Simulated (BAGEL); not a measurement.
**HF/6-31G(d) (density fitting with qzvpp-jkfit, spherical functions) run of CH5AsS (SMILES CS[AsH2])**

What is the vertical ionisation energy of CH5AsS at HF/6-31G* (density fitting with qzvpp-jkfit, spherical functions)? 

Program for the calculation: BAGEL 1.2.2.

### 1 The system as given

CH5AsS has 8 atoms, charge 0, and is taken as a singlet. SMILES: `CS[AsH2]`. The shape is that of a PBE0-D4/def2-TZVP optimisation. This is one conformer, not always the lowest.

Bond lengths: C1–S2 1.810 Å, S2–As3 2.233 Å, C1–H4 1.090 Å, C1–H5 1.090 Å, C1–H6 1.091 Å, As3–H7 1.524 Å, As3–H8 1.524 Å. Angles: C1–S2–As3 99.1°, S2–C1–H4 111.5°, S2–C1–H5 111.5°, S2–C1–H6 106.0°, S2–As3–H7 96.4°, S2–As3–H8 96.3°, H4–C1–H5 110.0°, H4–C1–H6 108.8°, H5–C1–H6 108.8°, H7–As3–H8 91.8°.

### 2 The energy at HF/6-31G(d) (density fitting with qzvpp-jkfit, spherical functions)

Contents of hf.json:

```json
{ "bagel" : [

{
  "title" : "molecule",
  "basis" : "6-31gs.json",
  "df_basis" : "qzvpp-jkfit",
  "angstrom" : true,
  "geometry" : [
    { "atom" : "C", "xyz" : [      -0.755200,       1.116500,      -0.422600 ] },
    { "atom" : "S", "xyz" : [      -0.246700,       0.110400,       0.993400 ] },
    { "atom" : "As", "xyz" : [       1.036600,      -1.375800,      -0.070800 ] },
    { "atom" : "H", "xyz" : [      -1.316700,       0.529500,      -1.148900 ] },
    { "atom" : "H", "xyz" : [       0.099700,       1.589000,      -0.905200 ] },
    { "atom" : "H", "xyz" : [      -1.406200,       1.894300,      -0.020700 ] },
    { "atom" : "H", "xyz" : [       2.210200,      -1.310700,       0.898900 ] },
    { "atom" : "H", "xyz" : [       0.470500,      -2.610200,       0.620000 ] }
  ]
},

{
  "title" : "hf"
},

{
  "title" : "print",
  "file" : "orbitals.molden",
  "orbitals" : true
}

]}
```

The basis set 6-31G* is read from a file made from the Basis Set Exchange's data (not shown).

Run with:

```
$ BAGEL_NUM_THREADS=1 BAGEL hf.json > hf.out
```

Log:

```text
* using 1 threads per process

  ===============================================================
  ===============================================================

  *** Geometry ***

  { "atom" : "C", "xyz" : [     -1.427121,      2.109879,     -0.798598 ] },
  { "atom" : "S", "xyz" : [     -0.466195,      0.208626,      1.877254 ] },
  { "atom" : "As", "xyz" : [      1.958890,     -2.599885,     -0.133793 ] },
  { "atom" : "H", "xyz" : [     -2.488202,      1.000610,     -2.171106 ] },
  { "atom" : "H", "xyz" : [      0.188406,      3.002775,     -1.710580 ] },
  { "atom" : "H", "xyz" : [     -2.657333,      3.579708,     -0.039117 ] },
  { "atom" : "H", "xyz" : [      4.176673,     -2.476864,      1.698675 ] },
  { "atom" : "H", "xyz" : [      0.889116,     -4.932563,      1.171630 ] },

  Number of auxiliary basis functions:      559

  Since a DF basis is specified, we compute 2- and 3-index integrals:
    o Being stored without compression. Storage requirement is 0.024 GB

  Number of basis functions:       74
  Number of electrons      :       60

    * METHOD: MOLECULE                             0.34

  *** RHF ***

  === Nuclear Repulsion ===
   253.8151840346

      * DIIS with orbital gradients will be used.

  === RHF iteration (6-31gs.json) ===
      0      -2672.14027099          0.00899542           0.09
      1      -2672.18356352          0.00287573           0.08
      2      -2672.18794318          0.00120365           0.08
      3      -2672.18872785          0.00014432           0.08
      4      -2672.18875722          0.00004245           0.08
      5      -2672.18875990          0.00001452           0.08
      6      -2672.18876011          0.00000448           0.08
      7      -2672.18876013          0.00000138           0.08
      8      -2672.18876013          0.00000042           0.08
      9      -2672.18876013          0.00000015           0.08
     10      -2672.18876013          0.00000005           0.08
     11      -2672.18876013          0.00000002           0.08
     12      -2672.18876013          0.00000001           0.08
    * SCF iteration converged.

    * Permanent dipole moment:
           (   -0.097460,     0.019779,     0.481186) a.u.

    * METHOD: HF                                   1.34

    * METHOD: PRINT                                0.01

  ===============================================================
```

Run time: 1.9 s. Hardware: 1 thread of Arm Neoverse V1, shared host; peak memory 0.13 GiB.

### 3 The doublet cation at the same level

Contents of input.json:

```json
{ "bagel": [

{
  "title": "molecule",
  "basis": "6-31gs.json",
  "df_basis": "qzvpp-jkfit",
  "angstrom": true,
  "geometry": [
    { "atom": "C", "xyz": [   -0.755200,    1.116500,   -0.422600 ] },
    { "atom": "S", "xyz": [   -0.246700,    0.110400,    0.993400 ] },
    { "atom": "As", "xyz": [    1.036600,   -1.375800,   -0.070800 ] },
    { "atom": "H", "xyz": [   -1.316700,    0.529500,   -1.148900 ] },
    { "atom": "H", "xyz": [    0.099700,    1.589000,   -0.905200 ] },
    { "atom": "H", "xyz": [   -1.406200,    1.894300,   -0.020700 ] },
    { "atom": "H", "xyz": [    2.210200,   -1.310700,    0.898900 ] },
    { "atom": "H", "xyz": [    0.470500,   -2.610200,    0.620000 ] }
  ]
},
{ "title": "uhf", "charge": 1, "nopen": 1 },
{ "title": "print", "file": "orbitals.molden", "orbitals": true }

]}
```

The basis set 6-31G* is read from a file made from the Basis Set Exchange's data (not shown).

Run with:

```
$ BAGEL_NUM_THREADS=1 BAGEL input.json > input.out
```

Log:

```text
* using 1 threads per process

  ===============================================================
  ===============================================================

  *** Geometry ***

  { "atom" : "C", "xyz" : [     -1.427121,      2.109879,     -0.798598 ] },
  { "atom" : "S", "xyz" : [     -0.466195,      0.208626,      1.877254 ] },
  { "atom" : "As", "xyz" : [      1.958890,     -2.599885,     -0.133793 ] },
  { "atom" : "H", "xyz" : [     -2.488202,      1.000610,     -2.171106 ] },
  { "atom" : "H", "xyz" : [      0.188406,      3.002775,     -1.710580 ] },
  { "atom" : "H", "xyz" : [     -2.657333,      3.579708,     -0.039117 ] },
  { "atom" : "H", "xyz" : [      4.176673,     -2.476864,      1.698675 ] },
  { "atom" : "H", "xyz" : [      0.889116,     -4.932563,      1.171630 ] },

  Number of auxiliary basis functions:      559

  Since a DF basis is specified, we compute 2- and 3-index integrals:
    o Being stored without compression. Storage requirement is 0.024 GB

  Number of basis functions:       74
  Number of electrons      :       60

    * METHOD: MOLECULE                             0.34

  *** Open-shell HF ***

  === Nuclear Repulsion ===
   253.8151840346

      * DIIS with orbital gradients will be used.

  === UHF iteration (6-31gs.json) ===
      0      -2671.80087979          0.02140869           0.17
      1      -2671.88040333          0.00807212           0.16
      2      -2671.89318173          0.00359647           0.16
      3      -2671.89585652          0.00123921           0.16
      4      -2671.89667260          0.00037002           0.16
      5      -2671.89674356          0.00012532           0.17
      6      -2671.89676704          0.00002351           0.17
      7      -2671.89677195          0.00001104           0.17
      8      -2671.89677415          0.00000593           0.17
      9      -2671.89677648          0.00000357           0.17
     10      -2671.89677767          0.00000263           0.17
     11      -2671.89677835          0.00000171           0.17
     12      -2671.89677851          0.00000084           0.17
     13      -2671.89677851          0.00000052           0.17
     14      -2671.89677852          0.00000038           0.17
     15      -2671.89677853          0.00000022           0.17
     16      -2671.89677854          0.00000011           0.16
     17      -2671.89677854          0.00000007           0.17
     18      -2671.89677854          0.00000005           0.17
     19      -2671.89677854          0.00000003           0.17
     20      -2671.89677854          0.00000002           0.17
     21      -2671.89677854          0.00000001           0.17
     22      -2671.89677854          0.00000001           0.17
    * SCF iteration converged.

    * S^2 (UHF) is 0.7643

    * Permanent dipole moment:
           (    0.583062,    -0.757971,    -0.144789) a.u.

    * METHOD: UHF                                  4.08

    * METHOD: PRINT                                0.01

  ===============================================================
```

It took 4.8 s on 1 thread of Arm Neoverse V1, shared host; peak memory 0.13 GiB.

### 4 Outcome

At HF/6-31G* (density fitting with qzvpp-jkfit, spherical functions):

| quantity | value |
| --- | --- |
| singlet CH5AsS: total energy | -2672.18876 Eh |
| singlet CH5AsS: dipole moment | 1.25 D |
| singlet CH5AsS: HOMO energy | -9.52 eV |
| singlet CH5AsS: LUMO energy | 2.78 eV |
| singlet CH5AsS: HOMO–LUMO gap | 12.30 eV |
| doublet cation: total energy | -2671.89678 Eh |
| doublet cation: ⟨S²⟩ | 0.764 |
| vertical ionisation energy (to the doublet cation) | 7.945 eV |

Removing an electron at fixed nuclei costs 7.95 eV (767 kJ/mol). The negative HOMO energy of the first species, 9.52 eV, lies 1.58 eV above that difference.
